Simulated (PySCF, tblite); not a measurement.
# C₆H₉BO: geometry, infrared bands and NMR shifts

What infrared bands and NMR shifts should C₆H₉BO (`CBc1ccc(C)o1`) show?

Programs: tblite 0.8.0 and PySCF 2.14.0, with density-fitted response routines of our own. Each step states its level of theory. These are calculated values for one molecule in the gas phase, unless marked as measured. Atoms count from 0, in the outputs and in this text.

### 1 The molecule as given

17 atoms, charge 0, multiplicity 1; geometry from: force field or distance geometry start.

Bonds of the start (Å): C0–B1 1.61, B1–C2 1.56, C2–C3 1.35, C3–C4 1.38, C4–C5 1.39, C5–C6 1.49, C5–O7 1.33, O7–C2 1.32, C0–H8 1.11, C0–H9 1.08, C0–H10 1.11, B1–H11 1.17, C3–H12 1.10, C4–H13 1.07, C6–H14 1.12, C6–H15 1.10, C6–H16 1.10.

### 2 Relaxing the molecule with GFN2-xTB

The job: settings as JSON, then the geometry in Å.

```
{"job": {"kind": "relax", "xc": "GFN2-xTB", "basis": "xTB"}, "charge": 0, "multiplicity": 1}
C      2.951100     0.523600    -0.185700
B      1.937500    -0.531900    -0.864900
C      0.498500    -0.532800    -0.271000
C     -0.115600    -1.428800     0.528800
C     -1.401800    -1.019600     0.800600
C     -1.530600     0.174800     0.093100
C     -2.716600     1.078800     0.008000
O     -0.378800     0.426700    -0.513900
H      2.487600     1.528500    -0.237400
H      3.924400     0.477000    -0.642300
H      2.949000     0.253500     0.893000
H      2.217600    -1.064300    -1.870600
H      0.338800    -2.342100     0.931100
H     -2.145900    -1.501300     1.394700
H     -2.562800     1.973100     0.669300
H     -2.821200     1.462700    -1.020600
H     -3.638300     0.534100     0.277800
```

Launch:

```console
$ OMP_NUM_THREADS=1 python probes_run.py task.json out
```

The driver reads the jobs from task.json and runs them one after another.

The log of the run:

```text
step      E/eV     max force
  0    -617.65471    3.214
  1    -617.85517    1.481
  2    -617.91092    0.561
  3    -617.93626    0.470
  4    -617.95189    0.292
  5    -617.95763    0.179
  6    -617.96142    0.131
  7    -617.96350    0.162
  8    -617.96613    0.180
  9    -617.96899    0.118
 10    -617.97138    0.122
 11    -617.97327    0.136
 12    -617.97538    0.149
 13    -617.97806    0.135
 14    -617.98114    0.136
 15    -617.98447    0.139
 16    -617.98876    0.207
 17    -617.99500    0.284
 18    -618.00213    0.272
 19    -618.00859    0.178
 20    -618.01404    0.161
 21    -618.01934    0.246
 22    -618.02789    0.325
 23    -618.03980    0.385
 24    -618.05201    0.457
 25    -618.06353    0.404
 26    -618.08260    0.289
 27    -618.10202    0.338
 28    -618.12359    0.317
 29    -618.14254    0.274
 30    -618.15280    0.204
 31    -618.15977    0.240
 32    -618.16856    0.268
 33    -618.17903    0.235
 34    -618.18821    0.261
 35    -618.19610    0.256
 36    -618.20891    0.270
 37    -618.22178    0.267
 38    -618.23418    0.298
 39    -618.24315    0.238
 40    -618.25146    0.199
 41    -618.26195    0.208
 42    -618.27107    0.283
 43    -618.27333    0.281
 44    -618.28339    0.229
 45    -618.28865    0.193
 46    -618.29725    0.166
 47    -618.30391    0.164
 48    -618.31054    0.237
 49    -618.31428    0.148
 50    -618.31917    0.164
 51    -618.32315    0.160
 52    -618.32740    0.137
 53    -618.32994    0.106
 54    -618.33180    0.104
 55    -618.33350    0.105
 56    -618.33498    0.109
 57    -618.33601    0.086
 58    -618.33670    0.064
 59    -618.33716    0.048
 60    -618.33742    0.031
 61    -618.33775    0.034
 62    -618.33800    0.042
 63    -618.33829    0.047
 64    -618.33857    0.041
 65    -618.33878    0.029
 66    -618.33895    0.033
 67    -618.33914    0.036
 68    -618.33937    0.040
 69    -618.33959    0.027
 70    -618.33973    0.022
 71    -618.33980    0.019
 72    -618.33986    0.020
 73    -618.33990    0.017
 74    -618.33995    0.016
 75    -618.33999    0.021
 76    -618.34004    0.023
 77    -618.34009    0.019
 78    -618.34012    0.014
 79    -618.34014    0.011
 80    -618.34016    0.009
```

Along the way: (not every step is listed)

```csv
step,energy from step 0 (eV),largest force (eV/Å)
0,0.0000,3.2140
1,-0.2005,1.4810
2,-0.2562,0.5608
3,-0.2815,0.4702
4,-0.2972,0.2923
5,-0.3029,0.1788
6,-0.3067,0.1311
7,-0.3088,0.1619
8,-0.3114,0.1797
14,-0.3264,0.1358
20,-0.3593,0.1615
26,-0.4279,0.2894
32,-0.5138,0.2683
38,-0.5795,0.2980
44,-0.6287,0.2290
50,-0.6645,0.1640
56,-0.6803,0.1095
62,-0.6833,0.0424
68,-0.6847,0.0402
74,-0.6852,0.0164
75,-0.6853,0.0214
76,-0.6853,0.0230
77,-0.6854,0.0192
78,-0.6854,0.0141
79,-0.6854,0.0110
80,-0.6854,0.0094
```

Distances of close pairs at the start and the end, largest changes first:

```csv
bond,before (Å),after (Å),change (Å)
C2–O7,1.323,1.369,+0.047
C0–B1,1.613,1.574,-0.040
C2–C3,1.349,1.384,+0.035
C6–H14,1.123,1.089,-0.034
B1–C2,1.557,1.525,-0.032
C3–C4,1.377,1.403,+0.026
C3–H12,1.097,1.072,-0.025
C4–C5,1.394,1.373,-0.022
```

The end geometry stands in the next job.

### 3 Infrared spectrum with GFN2-xTB

The job: settings as JSON, then the geometry in Å.

```
{"job": {"kind": "ir", "xc": "GFN2-xTB", "basis": "xTB"}, "charge": 0, "multiplicity": 1}
C      2.797331     0.763896    -0.452832
B      2.052952    -0.598508    -0.195927
C      0.541639    -0.650241     0.003005
C     -0.300936    -1.721528     0.245535
C     -1.605880    -1.217244     0.355357
C     -1.501542     0.139286     0.174263
C     -2.540236     1.203070     0.172326
O     -0.228880     0.481114    -0.035926
H      2.129941     1.607209    -0.607845
H      3.467071     0.697825    -1.308998
H      3.434043     1.002401     0.399831
H      2.651150    -1.604728    -0.138897
H      0.000148    -2.746279     0.331796
H     -2.505466    -1.767784     0.543989
H     -2.219424     2.042943     0.786225
H     -2.703540     1.571930    -0.840590
H     -3.475369     0.808670     0.558777
```

The log of the run:

```text
mode    cm-1     km/mol
  1      41.6      0.03
  2      56.6      2.87
  3      93.7      0.55
  4     122.1      0.32
  5     166.7      0.06
  6     291.7      0.96
  7     301.2      1.56
  8     402.7      0.49
  9     587.5      3.94
 10     593.6      3.94
 11     622.5     13.33
 12     645.1      1.90
 13     691.2      0.59
 14     819.2     25.09
 15     835.2    112.99
 16     847.7     28.24
 17     851.4      3.39
 18     936.4     19.52
 19     985.0     17.06
 20    1002.2      2.87
 21    1017.4     17.97
 22    1031.0     12.40
 23    1052.1     24.50
 24    1107.3     42.62
 25    1171.2     10.58
 26    1247.7    189.61
 27    1273.0     63.69
 28    1380.1     16.94
 29    1385.6     14.90
 30    1395.0      1.06
 31    1455.5    121.18
 32    1462.7     54.14
 33    1473.9    117.19
 34    1485.6      0.94
 35    1494.6      6.05
 36    1568.4     37.82
 37    2629.4    164.61
 38    2994.2     28.28
 39    2997.8     18.87
 40    3018.1     31.76
 41    3025.2     14.81
 42    3047.3     30.45
 43    3059.2     14.01
 44    3169.8     18.93
 45    3180.3     30.48
```

The strongest bands and the atoms that carry them (share of the mass-weighted mode):

```csv
cm⁻¹,km/mol,atoms
835,113.0,"H10 25 %, B1 24 %, H11 18 %, C0 13 %"
1107,42.6,"H11 24 %, B1 18 %, H13 15 %"
1248,189.6,"C2 36 %, B1 23 %"
1273,63.7,"C5 39 %, C3 19 %, O7 12 %"
1456,121.2,"H14 27 %, H16 20 %, C2 14 %, C5 13 %"
1463,54.1,"H16 36 %, H15 27 %"
1474,117.2,"H15 25 %, H14 25 %, C2 17 %"
2629,164.6,H11 92 %
```

### 4 Shielding tensors: PBE0/pcSseg-1

Settings changed since step 3:

```diff
@@ -1,2 +1,2 @@
-{"job": {"kind": "ir", "xc": "GFN2-xTB", "basis": "xTB"}, "charge": 0, "multiplicity": 1}
+{"job": {"kind": "nmr", "xc": "PBE0", "basis": "pcSseg-1"}, "charge": 0, "multiplicity": 1}
 C      2.797331     0.763896    -0.452832
```

Method: GIAO PBE0/pcSseg-1 NMR shielding, non-relativistic, gas phase.

The log of the run:

```text
coarse grid: 14272 points
cycle   1  E = -333.5571763614  dE =  1.239e+00  |g| = 5.438e-01  |ddm| = 3.708e+00
cycle   2  E = -333.5235329356  dE =  3.364e-02  |g| = 7.014e-01  |ddm| = 1.021e+00
cycle   3  E = -333.6253784992  dE = -1.018e-01  |g| = 1.447e-01  |ddm| = 6.063e-01
cycle   4  E = -333.6296089358  dE = -4.230e-03  |g| = 4.437e-02  |ddm| = 1.341e-01
cycle   5  E = -333.6300301050  dE = -4.212e-04  |g| = 1.459e-02  |ddm| = 4.914e-02
cycle   6  E = -333.6300825960  dE = -5.249e-05  |g| = 4.634e-03  |ddm| = 1.736e-02
cycle   7  E = -333.6300876170  dE = -5.021e-06  |g| = 1.485e-03  |ddm| = 4.865e-03
final grid: 138016 points
cycle   8  E = -333.6849758411  dE = -3.473e-05  |g| = 1.146e-02  |ddm| = 3.681e-02
cycle   9  E = -333.6849422661  dE =  3.358e-05  |g| = 1.766e-02  |ddm| = 1.837e-02
cycle  10  E = -333.6850016326  dE = -5.937e-05  |g| = 2.634e-03  |ddm| = 1.202e-02
cycle  11  E = -333.6850032751  dE = -1.643e-06  |g| = 2.948e-04  |ddm| = 2.523e-03
cycle  12  E = -333.6850032904  dE = -1.537e-08  |g| = 1.491e-04  |ddm| = 3.331e-04
cycle  13  E = -333.6850032960  dE = -5.538e-09  |g| = 2.780e-05  |ddm| = 1.428e-04
cycle  14  E = -333.6850032961  dE = -1.802e-10  |g| = 9.418e-06  |ddm| = 3.001e-05
converged SCF energy = -333.6850032961

GIAO shielding tensors (ppm)
atom      isotropic    diamagn.    paramagn.     s11        s22        s33       span
  0 C      178.757     252.204     -73.447    154.165    184.413    197.694     43.529
  1 B       40.168     191.221    -151.053    -27.563     24.407    123.659    151.222
  2 C       14.314     252.749    -238.435    -72.227     17.479     97.689    169.915
  3 C       43.700     256.247    -212.548    -48.956     29.001    151.054    200.010
  4 C       69.803     256.727    -186.924    -12.410     70.096    151.722    164.132
  5 C       19.114     257.449    -238.335    -64.131     23.105     98.367    162.498
  6 C      169.899     245.173     -75.273    158.464    161.827    189.406     30.942
  7 O        9.100     401.050    -391.949   -146.205    -71.690    245.197    391.401
  8 H       29.971      33.558      -3.587     24.858     30.024     35.030     10.172
  9 H       30.824      28.370       2.454     26.877     28.557     37.037     10.159
 10 H       31.057      28.853       2.204     27.112     28.698     37.360     10.247
 11 H       25.085      30.512      -5.427     21.073     25.611     28.571      7.498
 12 H       24.188      32.757      -8.569     22.767     23.615     26.182      3.416
 13 H       25.185      33.469      -8.283     22.939     25.270     27.346      4.407
 14 H       29.075      28.314       0.761     24.372     27.828     35.025     10.652
 15 H       29.056      27.611       1.444     25.094     26.709     35.364     10.270
 16 H       29.280      27.253       2.027     24.402     28.526     34.912     10.511
```

It took 54 s on 1 thread of Arm Neoverse N1, shared host; peak memory 0.82 GiB.

Shifts follow as δ = σ(reference) − σ, with reference shieldings (ppm) from runs at the same level and on the same kind of geometry: ¹H TMS 31.72, ¹³C TMS 186.9, ¹⁷O H2O 336.1, ¹¹B BF3·OEt2 100.1. The references are single molecules in the gas phase, so shifts against H2O, NH3, PH3, H3PO4 or CFCl3 are not on the usual liquid scales and can be off by tens of ppm. Atoms listed in one row are averaged.

```csv
atoms,environment,σ (ppm),δ (ppm),δ scaled to CDCl3
C2,substituted aromatic carbon next to the ring oxygen,14.3,172.6,166.6
C5,substituted aromatic carbon next to the ring oxygen,19.1,167.8,161.9
C3,aromatic CH,43.7,143.2,137.9
C4,aromatic CH,69.8,117.1,112.4
C6,methyl carbon on an aromatic ring,169.9,17.0,14.7
C0,methyl carbon bonded to B,178.8,8.2,6.1
H12,hydrogen on an aromatic CH,24.19,7.53,7.20
H11,hydrogen on a boron bonded to 2 C,25.08,6.63,–
H13,hydrogen on an aromatic CH,25.19,6.53,6.26
"H14, H15, H16",hydrogen on a methyl carbon on an aromatic ring,29.14,2.58,2.54
"H8, H9, H10",hydrogen on a methyl carbon bonded to B,30.62,1.10,1.14
B1,"boron bonded to 2 C, H",40.2,59.9,–
O7,aromatic ring oxygen,9.1,327.0,–
```

The scaled column applies a straight-line fit of computed shieldings to shifts measured in CDCl3 (root-mean-square error 0.16 ppm for H, 1.9 ppm for C).

The run also stored atomic charges by several schemes (e):

```csv
atoms,Mulliken,IAO,Hirshfeld,ESP fit
C0,-0.52,-0.57,-0.20,-0.46
B1,0.30,0.11,0.13,0.40
C2,0.01,0.02,-0.03,-0.12
C3,-0.09,-0.15,-0.06,-0.23
C4,-0.16,-0.24,-0.10,-0.31
C5,0.07,0.21,0.09,0.43
C6,-0.14,-0.44,-0.11,-0.70
O7,-0.39,-0.23,-0.05,-0.15
```

Mayer bond orders: C0–B1 1.04, B1–C2 1.10, C2–C3 1.48, C3–C4 1.32, C4–C5 1.48, C5–C6 1.08, C5–O7 1.12, O7–C2 0.96.

Ring of atoms C2, C3, C4, C5, O7: NICS(0) -9.7, NICS(1) -10.0, NICS(1)zz -24.8 ppm (means of both faces).

Orbitals, density, ELF and potential are computed afterwards from the orbital file.

Frontier orbitals at PBE0/pcSseg-1, with the share of their density that lies nearest to each atom:

```csv
orbital,energy (eV),lies on
HOMO,-6.70,C2 33 %; C5 24 %; C4 13 %
LUMO,-1.39,"B1 34 %; C3, C5 about 14 % each; C2 8 %"
```

ELF in a plane through or near 13 of the atoms.

Values, 10 rows by 14 columns:
```
0.00 0.00 0.00 0.00 0.00 0.00 0.00 0.00 0.00 0.00 0.00 0.00 0.00 0.00
0.00 0.00 0.00 0.00 0.00 0.00 0.03 0.10 0.00 0.00 0.00 0.00 0.00 0.00
0.00 0.00 0.00 0.08 0.25 0.00 0.98 1.00 0.12 0.13 0.46 0.00 0.00 0.00
0.00 0.00 0.13 1.00 1.00 0.21 0.44 0.33 0.76 0.98 1.00 0.23 0.00 0.00
0.00 0.00 0.01 0.60 0.75 0.42 0.24 0.59 0.53 0.60 0.11 0.00 0.00 0.00
0.00 0.00 0.15 0.47 0.93 0.46 0.36 0.30 0.55 0.85 0.74 0.99 0.27 0.00
0.00 0.00 0.19 0.56 0.91 0.95 0.18 0.82 0.04 0.52 0.39 0.68 0.05 0.00
0.00 0.00 0.01 0.06 0.79 0.93 0.00 0.00 0.01 0.31 0.15 0.02 0.00 0.00
0.00 0.00 0.00 0.00 0.00 0.00 0.00 0.00 0.00 0.00 0.00 0.00 0.00 0.00
0.00 0.00 0.00 0.00 0.00 0.00 0.00 0.00 0.00 0.00 0.00 0.00 0.00 0.00
```
The map spans 12.3 Å across and 10.7 Å up, centred on the molecule. Atoms in the plane (x, y in Å): C0 (-2.8, -0.9), B1 (-2.1, 0.5), C2 (-0.6, 0.6), C3 (0.3, 1.7), C4 (1.6, 1.3), C5 (1.5, -0.1), C6 (2.6, -1.1), O7 (0.2, -0.5), H8 (-2.1, -1.7), H11 (-2.7, 1.5), H12 (-0.1, 2.8), H13 (2.5, 1.9), H16 (3.5, -0.7).

On the surface of density 0.002 e/bohr³ the electrostatic potential runs from -0.84 V near O7 to 1.02 V near H13.

### 5 Summary of results

| quantity | value |
| --- | --- |
| strongest single infrared mode (GFN2-xTB) | 1248 cm⁻¹, 190 km/mol |
| zero-point energy (GFN2-xTB) | 84.4 kcal/mol |
| ¹³C shifts against TMS (PBE0/pcSseg-1) | 172.6, 167.8, 143.2, 117.1, 17.0, 8.2 ppm |
| ¹H shifts against TMS (PBE0/pcSseg-1, means over atoms taken as alike) | 7.53, 6.63, 6.53, 2.58, 1.10 ppm |
| ¹¹B shifts against BF3·OEt2 (PBE0/pcSseg-1) | 59.9 ppm |
| ¹⁷O shifts against H2O (PBE0/pcSseg-1) | 327.0 ppm |
| surface potential, least and greatest | -0.84 V and 1.02 V |

The optimisation took 80 steps and gained 0.685 eV; among the close pairs (by a distance rule), C2–O7 changed most, from 1.323 to 1.369 Å. No mode is imaginary among the 45: a minimum at this level. The strongest single mode, at 1248 cm⁻¹, is spread over many atoms; the largest shares are those of C2, B1. Unscaled tight-binding wavenumbers are off by several per cent, some by more. Its intensities can rank the bands wrongly. At PBE0/pcSseg-1: The widest tensor belongs to O7: span 391 ppm, with a paramagnetic part of -392 ppm. NICS(1)zz of -25 ppm above the planar ring from C2 marks a diatropic (aromatic) ring current. At PBE0/pcSseg-1, counted by nearest atom on the grid, the HOMO lies on C2 33 %; C5 24 %, the LUMO on B1 34 %; C3, C5 about 14 % each.
